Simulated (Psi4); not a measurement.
**CH4F2Si (SMILES C[SiH](F)F): CCSD(T)/cc-pVDZ**

What is the energy change on altering one bond length of CH4F2Si at CCSD(T)/cc-pVDZ? 

The results are computed with Psi4 1.11.

1 further run of the same task is left out (set aside as unsound or not needed).

### 1 Starting point

CH4F2Si has 8 atoms, charge 0, and is taken as a singlet. SMILES: `C[SiH](F)F`. The shape is that of a PBE0-D4/def2-TZVP optimisation.

Bond lengths: C1–Si2 1.840 Å, Si2–F3 1.591 Å, Si2–F4 1.591 Å, C1–H5 1.092 Å, C1–H6 1.093 Å, C1–H7 1.093 Å, Si2–H8 1.477 Å. Some angles: C1–Si2–F3 109.8°, C1–Si2–F4 109.8°, F3–Si2–F4 106.8°, C1–Si2–H8 114.8°, F3–Si2–H8 107.6°, F4–Si2–H8 107.6°, Si2–C1–H5 110.7°, Si2–C1–H6 110.6°, Si2–C1–H7 110.6°, H5–C1–H6 108.3°.

### 2 A single-point energy at CCSD(T)/cc-pVDZ

Input file job.inp:

```
memory 2200 mb

molecule geom {
  C     -0.387100     0.881700    -0.174700
  Si     0.329300    -0.775200     0.180600
  F      1.916300    -0.678300     0.226700
  F     -0.035400    -1.783900    -0.994000
  H     -0.013400     1.269000    -1.125400
  H     -0.122700     1.591000     0.613300
  H     -1.476800     0.824400    -0.231400
  H     -0.118100    -1.385700     1.449000
  symmetry c1
}

set {
  basis cc-pVDZ
  reference rhf
  puream true
  e_convergence 1e-09
  d_convergence 1e-08
  scf_type pk
  num_frozen_docc 8
}

result, w = energy('ccsd(t)', return_wfn=True)
print_variables()
```

On the command line:

```
$ psi4 -i job.inp -o job.out -n 1
```

job.out:

```text
Psi4 1.11 release

   => Loading Basis Set <=

    Name: CC-PVDZ
    Role: ORBITAL
    Keyword: BASIS

         ---------------------------------------------------------
                                   SCF
                              RHF Reference
                        1 Threads,   2098 MiB Core
         ---------------------------------------------------------

  ==> Geometry <==

    Molecular point group: c1
    Full point group: C1

    Geometry (in Angstrom), charge = 0, multiplicity = 1:

       Center              X                  Y                   Z               Mass
    ------------   -----------------  -----------------  -----------------  -----------------
         C           -0.857280327725     1.559322973736    -0.041656687209    12.000000000000
         SI          -0.140880327725    -0.097577026264     0.313643312791    27.976926534650
         F            1.446119672275    -0.000677026264     0.359743312791    18.998403162730
         F           -0.505580327725    -1.106277026264    -0.860956687209    18.998403162730
         H           -0.483580327725     1.946622973736    -0.992356687209     1.007825032230
         H           -0.592880327725     2.268622973736     0.746343312791     1.007825032230
         H           -1.946980327725     1.502022973736    -0.098356687209     1.007825032230
         H           -0.588280327725    -0.708077026264     1.582043312791     1.007825032230

  Running in c1 symmetry.

  Rotational constants: A =      0.22612  B =      0.20293  C =      0.12434 [cm^-1]
  Rotational constants: A =   6778.84478  B =   6083.67208  C =   3727.58435 [MHz]
  Nuclear repulsion =  183.047944540804366

  Charge       = 0
  Multiplicity = 1
  Electrons    = 42
  Nalpha       = 21
  Nbeta        = 21

  ==> Algorithm <==

  SCF Algorithm Type is PK.
  DIIS enabled.
  MOM disabled.
  Fractional occupation disabled.
  Guess Type is SAD.
  Energy threshold   = 1.00e-09
  Density threshold  = 1.00e-08
  Integral threshold = 1.00e-12

  ==> Primary Basis <==

  Basis Set: CC-PVDZ
    Blend: CC-PVDZ
    Number of shells: 38
    Number of basis functions: 80
    Number of Cartesian functions: 84
    Spherical Harmonics?: true
    Max angular momentum: 2

  ==> Integral Setup <==

  Using in-core PK algorithm.
   Calculation information:
      Number of atoms:                   8
      Number of AO shells:              38
      Number of primitives:            136
      Number of atomic orbitals:        84
      Number of basis functions:        80

      Integral cutoff                 1.00e-12
      Number of threads:                 1

  Performing in-core PK
  Using 10500840 doubles for integral storage.
  We computed 268441 shell quartets total.
  Whereas there are 274911 unique shell quartets.

  ==> DiskJK: Disk-Based J/K Matrices <==

    J tasked:                  Yes
    K tasked:                  Yes
    wK tasked:                  No
    Memory [MiB]:             1573
    Schwarz Cutoff:          1E-12

  Minimum eigenvalue in the overlap matrix is 1.3419810808E-02.
  Reciprocal condition number of the overlap matrix is 2.6605192019E-03.
    Using symmetric orthogonalization.

  ==> Pre-Iterations <==

  SCF Guess: Superposition of Atomic Densities via on-the-fly atomic UHF (no occupation information).

   -------------------------
    Irrep   Nso     Nmo
   -------------------------
     A         80      80
   -------------------------
    Total      80      80
   -------------------------

  ==> Iterations <==

                        Total Energy        Delta E     RMS |[F,P]|

   @RHF iter SAD:  -527.23355861973255   -5.27234e+02   0.00000e+00
   @RHF iter   1:  -528.04254559867479   -8.08987e-01   5.83489e-03 ADIIS/DIIS
   @RHF iter   2:  -528.12215789931201   -7.96123e-02   3.11986e-03 ADIIS/DIIS
   @RHF iter   3:  -528.14332062617018   -2.11627e-02   4.30766e-04 ADIIS/DIIS
   @RHF iter   4:  -528.14424610399715   -9.25478e-04   1.39469e-04 ADIIS/DIIS
   @RHF iter   5:  -528.14434393475517   -9.78308e-05   2.86943e-05 DIIS
   @RHF iter   6:  -528.14434864254179   -4.70779e-06   3.94100e-06 DIIS
   @RHF iter   7:  -528.14434878128395   -1.38742e-07   6.50639e-07 DIIS
   @RHF iter   8:  -528.14434878488760   -3.60365e-09   1.24286e-07 DIIS
   @RHF iter   9:  -528.14434878502379   -1.36197e-10   2.52577e-08 DIIS
   @RHF iter  10:  -528.14434878502846   -4.66116e-12   5.22621e-09 DIIS
  Energy and wave function converged.

  ==> Post-Iterations <==

    Orbital Energies [Eh]
    ---------------------

    Doubly Occupied:

       1A    -68.871164     2A    -26.293914     3A    -26.293908
       4A    -11.235121     5A     -6.212035     6A     -4.320571
       7A     -4.318869     8A     -4.316872     9A     -1.607457
      10A     -1.587343    11A     -0.976153    12A     -0.786206
      13A     -0.708354    14A     -0.693123    15A     -0.683857
      16A     -0.655026    17A     -0.635832    18A     -0.586613
      19A     -0.573424    20A     -0.557073    21A     -0.474394

    Virtual:

      22A      0.177614    23A      0.188427    24A      0.200467
      25A      0.240132    26A      0.242177    27A      0.263213
      28A      0.310251    29A      0.417533    30A      0.470130
      31A      0.520791    32A      0.535118    33A      0.548383
      34A      0.590062    35A      0.599706    36A      0.697360
      37A      0.744909    38A      0.747378    39A      0.857725
      40A      0.858906    41A      0.923329    42A      0.935754
      43A      1.044863    44A      1.092882    45A      1.296970
      46A      1.319567    47A      1.328580    48A      1.505267
      49A      1.540775    50A      1.554430    51A      1.637631
      52A      1.643932    53A      1.659338    54A      1.676493
      55A      1.729433    56A      1.758380    57A      1.875143
      58A      1.887864    59A      1.901911    60A      2.014958
      61A      2.027231    62A      2.200936    63A      2.237280
      64A      2.400052    65A      2.411336    66A      2.523353
      67A      2.631026    68A      2.746736    69A      2.793023
      70A      2.797676    71A      3.952202    72A      3.966716
      73A      3.978244    74A      3.979620    75A      3.993394
      76A      4.061794    77A      4.104548    78A      4.162722
      79A      4.298458    80A      4.305518

    Final Occupation by Irrep:
              A
    DOCC [    21 ]
    NA   [    21 ]
    NB   [    21 ]

  @RHF Final Energy:  -528.14434878502846

   => Energetics <=

    Nuclear Repulsion Energy =            183.0479445408043659
    One-Electron Energy =               -1097.6099692335665168
    Two-Electron Energy =                 386.4176759077336669
    Total Energy =                       -528.1443487850285692

Computation Completed

Properties will be evaluated at   0.000000,   0.000000,   0.000000 [a0]

Properties computed using the SCF density matrix

 Multipole Moments:

 ------------------------------------------------------------------------------------
     Multipole            Electronic (a.u.)      Nuclear  (a.u.)        Total (a.u.)
 ------------------------------------------------------------------------------------

 L = 1.  Multiply by 2.5417464519 to convert [e a0] to [Debye]
 Dipole X            :          3.6759360           -4.2762117           -0.6002757
 Dipole Y            :         -5.0669692            5.7380870            0.6711178
 Dipole Z            :         -1.2880383            1.6399405            0.3519022
 Magnitude           :                                                    0.9667291

 ------------------------------------------------------------------------------------

	total time  =          2 seconds =       0.03 minutes
 MINTS: Wrapper to libmints.

   Calculation information:
      Number of threads:                 1
      Number of atoms:                   8
      Number of AO shells:              38
      Number of SO shells:              38
      Number of primitives:            136
      Number of atomic orbitals:        84
      Number of basis functions:        80

      Number of irreps:                  1
      Integral cutoff                 1.00e-12
      Number of functions per irrep: [  80 ]

 OEINTS: Overlap, kinetic, potential, dipole, and quadrupole integrals
         stored in file 35.

      Computing two-electron integrals...done
      Computed 4996929 non-zero two-electron integrals.
        Stored in file 33.

	Wfn Parameters:
	--------------------
	Wavefunction         = CCSD_T
	Number of irreps     = 1
	Number of MOs        = 80
	Number of active MOs = 72
	AO-Basis             = NONE
	Semicanonical        = false
	Reference            = RHF
	Print Level          = 1

	IRREP	# MOs	# FZDC	# DOCC	# SOCC	# VIRT	# FZVR
	-----	-----	------	------	------	------	------
	 A	   80	    8	    13	    0	    59	    0
	Transforming integrals...
	IWL integrals will be deleted.
	(OO|OO)...
	Presorting SO-basis two-electron integrals.
	Sorting File: SO Ints (nn|nn) nbuckets = 1
	Constructing frozen core operators
	Starting first half-transformation.
	Sorting half-transformed integrals.
	First half integral transformation complete.
	Starting second half-transformation.
	Two-electron integral transformation complete.
	(OO|OV)...
	Starting second half-transformation.
	Two-electron integral transformation complete.
	(OO|VV)...
	Starting second half-transformation.
	Two-electron integral transformation complete.
	(OV|OO)...
	Starting first half-transformation.
	Sorting half-transformed integrals.
	First half integral transformation complete.
	Starting second half-transformation.
	Two-electron integral transformation complete.
	(OV|OV)...
	Starting second half-transformation.
	Two-electron integral transformation complete.
	(OV|VV)...
	Starting second half-transformation.
	Two-electron integral transformation complete.
	(VV|OO)...
	Starting first half-transformation.
	Sorting half-transformed integrals.
	First half integral transformation complete.
	Starting second half-transformation.
	Two-electron integral transformation complete.
	(VV|OV)...
	Starting second half-transformation.
	Two-electron integral transformation complete.
	(VV|VV)...
	Starting second half-transformation.
	Two-electron integral transformation complete.
	Frozen core energy     =   -585.82329304464565

	Size of irrep 0 of <ab|cd> integrals:     12.117 (MW) /     96.939 (MB)
	Total:                                    12.117 (MW) /     96.939 (MB)

	Size of irrep 0 of <ia|bc> integrals:      2.670 (MW) /     21.359 (MB)
	Total:                                     2.670 (MW) /     21.359 (MB)

	Size of irrep 0 of tijab amplitudes:       0.588 (MW) /      4.706 (MB)
	Total:                                     0.588 (MW) /      4.706 (MB)

	Nuclear Rep. energy          =    183.04794454080437
	SCF energy                   =   -528.14434878502846
	One-electron energy          =   -229.68828964498942
	Two-electron energy          =    104.31928936380204
	Reference energy             =   -528.14434878502868

	total time  =          2 seconds =       0.03 minutes
            **************************
            *                        *
            *        CCENERGY        *
            *                        *
            **************************

    Nuclear Rep. energy (wfn)     =  183.047944540804366
    SCF energy          (wfn)     = -528.144348785028455
    Reference energy    (file100) = -528.144348785028683

    Input parameters:
    -----------------
    Wave function   =     CCSD_T
    Reference wfn   =     RHF
    Brueckner       =     No
    Memory (Mbytes) =     2200.0
    Maxiter         =     50
    R_Convergence   =     1.0e-07
    E_Convergence   =     1.0e-09
    Restart         =     Yes
    DIIS            =     Yes
    AO Basis        =     NONE
    ABCD            =     NEW
    Cache Level     =     2
    Cache Type      =     LOW
    Print Level     =     1
    Num. of threads =     1
    # Amps to Print =     10
    Print MP2 Amps? =     No
    Analyze T2 Amps =     No
    Print Pair Ener =     No
    Local CC        =     No
    SCS-MP2         =     False
    SCSN-MP2        =     False
    SCS-CCSD        =     False

MP2 correlation energy -0.6145498870792673
                Solving CC Amplitude Equations
                ------------------------------
  Iter             Energy              RMS        T1Diag      D1Diag    New D1Diag    D2Diag
  ----     ---------------------    ---------   ----------  ----------  ----------   --------
     0        -0.614549887079267    0.000e+00    0.000000    0.000000    0.000000    0.118131
     1        -0.628347261462496    6.841e-02    0.009209    0.023889    0.023889    0.130328
     2        -0.641762372874496    2.188e-02    0.009029    0.022591    0.022591    0.135350
     3        -0.645080491341926    9.536e-03    0.010558    0.026912    0.026912    0.137902
     4        -0.644992007221050    1.751e-03    0.010805    0.027595    0.027595    0.138070
     5        -0.645007420483586    6.302e-04    0.010879    0.027828    0.027828    0.138089
     6        -0.645016750716775    1.767e-04    0.010902    0.027894    0.027894    0.138090
     7        -0.645013195444192    5.836e-05    0.010906    0.027901    0.027901    0.138088
     8        -0.645012114585332    1.767e-05    0.010907    0.027900    0.027900    0.138088
     9        -0.645012496115526    5.890e-06    0.010907    0.027899    0.027899    0.138088
    10        -0.645012313016902    2.231e-06    0.010907    0.027899    0.027899    0.138088
    11        -0.645012309996605    6.215e-07    0.010907    0.027898    0.027898    0.138088
    12        -0.645012291992418    1.867e-07    0.010907    0.027898    0.027898    0.138088
    13        -0.645012290419425    6.587e-08    0.010907    0.027898    0.027898    0.138088
    14        -0.645012288986486    1.951e-08    0.010907    0.027898    0.027898    0.138088
    15        -0.645012289018975    7.486e-09    0.010907    0.027898    0.027898    0.138088
    16        -0.645012289204755    2.357e-09    0.010907    0.027898    0.027898    0.138088

    Iterations converged.

    Largest TIA Amplitudes:
              8   1        -0.0200156540
              4   1        -0.0143321671
              6   6         0.0142401711
              5   6         0.0132197516
              5   2        -0.0127575098
              5   5         0.0120965546
              6   2         0.0116577163
              6   0         0.0109953136
              4   9        -0.0107267224
              7  11        -0.0100261360

    Largest TIjAb Amplitudes:
     10  10  18  18        -0.0293350590
     10  10   3   3        -0.0287437294
     10  10   3  18        -0.0248327634
     10  10  18   3        -0.0248327634
     12  12   5   5        -0.0232953617
      9   9  17  17        -0.0205673059
     12  12   8   8        -0.0179080940
     12  12   6   6        -0.0175756511
      9   9   4   4        -0.0164657193
     12  12   7   7        -0.0162329614

    SCF energy       (wfn)                    = -528.144348785028455
    Reference energy (file100)                = -528.144348785028683

    Opposite-spin MP2 correlation energy      =   -0.459891407936576
    Same-spin MP2 correlation energy          =   -0.154658479142691
    Singles MP2 correlation energy            =   -0.000000000000000
    MP2 correlation energy                    =   -0.614549887079267
      * MP2 total energy                      = -528.758898672107989

    Opposite-spin CCSD correlation energy     =   -0.505116203138456
    Same-spin CCSD correlation energy         =   -0.139896086066298
    Singles CCSD correlation energy           =    0.000000000000000
    CCSD correlation energy                   =   -0.645012289204755
      * CCSD total energy                     = -528.789361074233398

            **************************
            *                        *
            *        CCTRIPLES       *
            *                        *
            **************************

    Wave function   =    CCSD_T
    Reference wfn   =      RHF

    Nuclear Rep. energy (wfn)                =  183.047944540804366
    SCF energy          (wfn)                = -528.144348785028455
    Reference energy    (file100)            = -528.144348785028683
    CCSD energy         (file100)            =   -0.645012289204755
    Total CCSD energy   (file100)            = -528.789361074233398

    Number of ijk index combinations:              455
    Approx. words needed per explicit thread:          821516
    Number of threads for explicit ijk threading:    1

    MKL num_threads set to 1 for explicit threading.

    (T) energy                                =   -0.011894454053164
      * CCSD(T) total energy                  = -528.801255528286561

  Variable Map:
  ----------------------------------------------------------------------------
  "(T) CORRECTION ENERGY"                 =>      -0.011894454053
  "CC D1 DIAGNOSTIC"                      =>       0.027898450939
  "CC D2 DIAGNOSTIC"                      =>       0.138087932929
  "CC NEW D1 DIAGNOSTIC"                  =>       0.027898450939
  "CC T1 DIAGNOSTIC"                      =>       0.010907128306
  "CCSD CORRELATION ENERGY"               =>      -0.645012289205
  "CCSD DOUBLES ENERGY"                   =>      -0.645012289205
  "CCSD ITERATIONS"                       =>      16.000000000000
  "CCSD OPPOSITE-SPIN CORRELATION ENERGY" =>      -0.505116203138
  "CCSD SAME-SPIN CORRELATION ENERGY"     =>      -0.139896086066
  "CCSD SINGLES ENERGY"                   =>       0.000000000000
  "CCSD TOTAL ENERGY"                     =>    -528.789361074233
  "CCSD(T) CORRELATION ENERGY"            =>      -0.656906743258
  "CCSD(T) TOTAL ENERGY"                  =>    -528.801255528287
  "CURRENT CORRELATION ENERGY"            =>      -0.656906743258
  "CURRENT ENERGY"                        =>    -528.801255528287
  "CURRENT REFERENCE ENERGY"              =>    -528.144348785028
  "DD SOLVATION ENERGY"                   =>       0.000000000000
  "HF KINETIC ENERGY"                     =>     528.091881760509
  "HF POTENTIAL ENERGY"                   =>   -1056.236230545538
  "HF TOTAL ENERGY"                       =>    -528.144348785029
  "HF VIRIAL RATIO"                       =>       2.000099352076
  "MP2 CORRELATION ENERGY"                =>      -0.614549887079
  "MP2 DOUBLES ENERGY"                    =>      -0.614549887079
  "MP2 OPPOSITE-SPIN CORRELATION ENERGY"  =>      -0.459891407937
  "MP2 SAME-SPIN CORRELATION ENERGY"      =>      -0.154658479143
  "MP2 SINGLES ENERGY"                    =>      -0.000000000000
  "MP2 TOTAL ENERGY"                      =>    -528.758898672108
  "NUCLEAR REPULSION ENERGY"              =>     183.047944540804
  "ONE-ELECTRON ENERGY"                   =>   -1097.609969233567
  "PCM POLARIZATION ENERGY"               =>       0.000000000000
  "PE ENERGY"                             =>       0.000000000000
  "SCF ITERATION ENERGY"                  =>    -528.144348785028
  "SCF ITERATIONS"                        =>      10.000000000000
  "SCF TOTAL ENERGY"                      =>    -528.144348785028
  "TWO-ELECTRON ENERGY"                   =>     386.417675907734

  Array Variable Map:
  ----------------------------------------------------------------------------
  "CURRENT DIPOLE"                        =>      -0.600275680506 ... 0.351902153658 1 by 3
  "SCF DIPOLE"                            =>      -0.600275680506 ... 0.351902153658 1 by 3
  "SCF TOTAL ENERGIES"                    =>    -527.233558619733 ... -528.144348785028 1 by 11

    Psi4 run time: 0:00:17.24
```

Wall time 18 s (1 thread of Intel Xeon 6975P-C (Granite Rapids), shared host); peak memory 0.48 GiB.

[end of part 1 of 2]
